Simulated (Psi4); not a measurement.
# SrO (SMILES [O][Sr]) at wB97X-D/def2-TZVPD (core potential, sweep point 4)

Aim: the vertical electron affinity of SrO at wB97X-D/def2-TZVPD (core potential, sweep point 4), from 2 runs. 

The results are computed with Psi4 1.11.

## 1. The molecule

The species is SrO (2 atoms), meant as a singlet with charge 0. SMILES: `[O][Sr]`. Geometry: a GFN2-xTB relaxation, a rough one for these elements and not checked as a minimum.

Bond lengths: O1–Sr2 2.003 Å.

## 2. The energy at wB97X-D/def2-TZVPD (core potential, sweep point 4)

Input file run.py:

```python
import psi4

psi4.set_memory('1600 MB')
psi4.set_num_threads(1)
psi4.core.set_output_file('run.log', False)

geom = psi4.geometry("""
O      0.00000000     0.00000000     0.00000000
Sr     0.00000000     0.00000000     3.78544268
units bohr
symmetry c1
""")

psi4.set_options(dict(basis='def2-TZVPD', puream=True, scf_type='pk', dft_radial_points=99, dft_spherical_points=590))

result = psi4.energy('wb97x-d')
print(f'total energy {result:.8f} hartree = {result * 27.211386:.5f} eV')
for k, v in sorted(psi4.core.scalar_variables().items()):
    print(f'{k:45s} {v:18.10f}')
```

Launch:

```
$ python run.py
```

run.log, cut to the lines that bear on the results:

```text
[...]
    !!!  WARNING: ECP capability is in beta. Please check occupations closely.  !!!
[...]
  Running in c1 symmetry.
[...]
  Nuclear repulsion =   21.133591699240839
[...]
  Multiplicity = 1
[...]
  Nalpha       = 9
  Nbeta        = 9
[...]
    Number of basis functions: 73
[...]
   @RKS iter   1:  -105.31760064415924    9.71978e-02   1.57849e-02 DIIS/ADIIS
[...]
   @RKS iter  11:  -105.92087929424538   -3.48488e-07   5.85499e-07 DIIS
[...]
    Orbital Energies [Eh]
    ---------------------
    Doubly Occupied:
       1A    -19.073310     2A     -1.634644     3A     -0.950329
       4A     -0.922534     5A     -0.922534     6A     -0.761840
       7A     -0.234608     8A     -0.234608     9A     -0.227065
[...]
  @RKS Final Energy:  -105.92087929424538
   => Energetics <=
    Nuclear Repulsion Energy =             21.1335916992408386
    One-Electron Energy =                -198.3270997999123040
    Two-Electron Energy =                  80.0497744307449040
    DFT Exchange-Correlation Energy =      -8.7771152675706343
    Empirical Dispersion Energy =          -0.0000303567481903
    VV10 Nonlocal Energy =                  0.0000000000000000
    Total Energy =                       -105.9208792942453812
[...]
 Multipole Moments:
 ------------------------------------------------------------------------------------
     Multipole            Electronic (a.u.)      Nuclear  (a.u.)        Total (a.u.)
 ------------------------------------------------------------------------------------
 L = 1.  Multiply by 2.5417464519 to convert [e a0] to [Debye]
 Dipole X            :         -0.0000000            0.0000000           -0.0000000
 Dipole Y            :         -0.0000000            0.0000000           -0.0000000
 Dipole Z            :         23.8530846          -19.7940760            4.0590085
 Magnitude           :                                                    4.0590085
[...]
```

On the terminal:

```text
total energy -105.92087929 hartree = -2882.25393 eV
CURRENT ENERGY                                   -105.9208792942
CURRENT REFERENCE ENERGY                         -105.9208792942
DD SOLVATION ENERGY                                 0.0000000000
DFT FUNCTIONAL TOTAL ENERGY                      -105.9208489375
DFT TOTAL ENERGY                                 -105.9208792942
DFT VV10 ENERGY                                     0.0000000000
DFT XC ENERGY                                      -8.7771152676
DISPERSION CORRECTION ENERGY                       -0.0000303567
GRID ELECTRONS ALPHA                                9.0000001243
GRID ELECTRONS BETA                                 9.0000001243
GRID ELECTRONS TOTAL                               18.0000002486
NUCLEAR REPULSION ENERGY                           21.1335916992
ONE-ELECTRON ENERGY                              -198.3270997999
PCM POLARIZATION ENERGY                             0.0000000000
PE ENERGY                                           0.0000000000
SCF ITERATION ENERGY                             -105.9208792942
SCF ITERATIONS                                     11.0000000000
SCF TOTAL ENERGY                                 -105.9208792942
TWO-ELECTRON ENERGY                                80.0497744307
WB97X-D DISPERSION CORRECTION ENERGY               -0.0000303567
XC GRID RADIAL POINTS                              99.0000000000
XC GRID SPHERICAL POINTS                          590.0000000000
XC GRID TOTAL POINTS                           110788.0000000000
```

Run time: 9 s. Hardware: 1 thread of AMD EPYC 7R43 (Zen 3), shared host; peak memory 0.49 GiB.

## 3. The doublet anion

Input file osr.py:

```python
import psi4

psi4.set_memory('1600 MB')
psi4.set_num_threads(1)
psi4.set_output_file('psi4.out', False)

molecule = psi4.geometry("""
-1 2
O      0.00000000     0.00000000     0.00000000
Sr     0.00000000     0.00000000     3.78544268
units au
symmetry c1
""")

psi4.set_options({
    'basis': 'def2-TZVPD',
    'reference': 'uks',
    'puream': True,
    'scf_type': 'pk',
    'dft_radial_points': 99,
    'dft_spherical_points': 590,
    'maxiter': 100,
})

e = psi4.energy('wb97x-d')
print(f'wb97x-d energy: {e:.10f} Eh')
```

Launch:

```
$ python osr.py
```

psi4.out, cut to the lines that bear on the results:

```text
[...]
    !!!  WARNING: ECP capability is in beta. Please check occupations closely.  !!!
[...]
  Running in c1 symmetry.
[...]
  Nuclear repulsion =   21.133591699240839
[...]
  Multiplicity = 2
[...]
  Nalpha       = 10
  Nbeta        = 9
[...]
    Number of basis functions: 73
[...]
   @UKS iter   1:  -105.30416841749391    1.10630e-01   1.59993e-02 ADIIS/DIIS
[...]
   @UKS iter  15:  -105.94537694114187   -8.85387e-08   3.14948e-07 DIIS
[...]
   @S^2 Observed:                7.522531251E-01
[...]
    Orbital Energies [Eh]
    ---------------------
    Alpha Occupied:
       1A    -18.922107     2A     -1.464746     3A     -0.785928
       4A     -0.752610     5A     -0.752610     6A     -0.608108
       7A     -0.087486     8A     -0.087486     9A     -0.081926
      10A     -0.028947
    Alpha Virtual:
      11A      0.131307    12A      0.131307    13A      0.159932
      14A      0.200981    15A      0.200981    16A      0.214590
      17A      0.214590    18A      0.215870    19A      0.238904
      20A      0.310053    21A      0.310053    22A      0.314282
      23A      0.322698    24A      0.322698    25A      0.332728
[...]
  @UKS Final Energy:  -105.94537694114187
   => Energetics <=
    Nuclear Repulsion Energy =             21.1335916992408386
    One-Electron Energy =                -201.1864740653093691
    Two-Electron Energy =                  82.9097842421524547
    DFT Exchange-Correlation Energy =      -8.8022484604776210
    Empirical Dispersion Energy =          -0.0000303567481903
    VV10 Nonlocal Energy =                  0.0000000000000000
    Total Energy =                       -105.9453769411418733
[...]
 Multipole Moments:
 ------------------------------------------------------------------------------------
     Multipole            Electronic (a.u.)      Nuclear  (a.u.)        Total (a.u.)
 ------------------------------------------------------------------------------------
 L = 1.  Multiply by 2.5417464519 to convert [e a0] to [Debye]
 Dipole X            :         -0.0000000            0.0000000           -0.0000000
 Dipole Y            :         -0.0000000            0.0000000           -0.0000000
 Dipole Z            :         21.1153467          -19.7940760            1.3212707
 Magnitude           :                                                    1.3212707
[...]
```

Standard output:

```text
wb97x-d energy: -105.9453769411 Eh
```

Run time: 15 s. Hardware: 1 thread of AMD EPYC 7R43 (Zen 3), shared host; peak memory 0.49 GiB.

## 4. Results

At wB97X-D/def2-TZVPD (core potential, sweep point 4):

```
                                         quantity          value
                        singlet SrO: total energy  -105.92088 Eh
                       singlet SrO: dipole moment        10.32 D
                         singlet SrO: HOMO energy       -6.18 eV
                         singlet SrO: LUMO energy       -0.50 eV
                       singlet SrO: HOMO–LUMO gap        5.68 eV
                   singlet SrO: dispersion energy   -0.08 kJ/mol
                      doublet anion: total energy  -105.94538 Eh
doublet anion: HOMO energy (highest over α and β)       -0.79 eV
 doublet anion: LUMO energy (lowest over α and β)        3.57 eV
                 doublet anion: dispersion energy   -0.08 kJ/mol
                              doublet anion: ⟨S²⟩          0.752
vertical electron affinity (to the doublet anion)       0.667 eV
```

At fixed nuclei the extra electron is bound by 0.67 eV (15.4 kcal/mol).
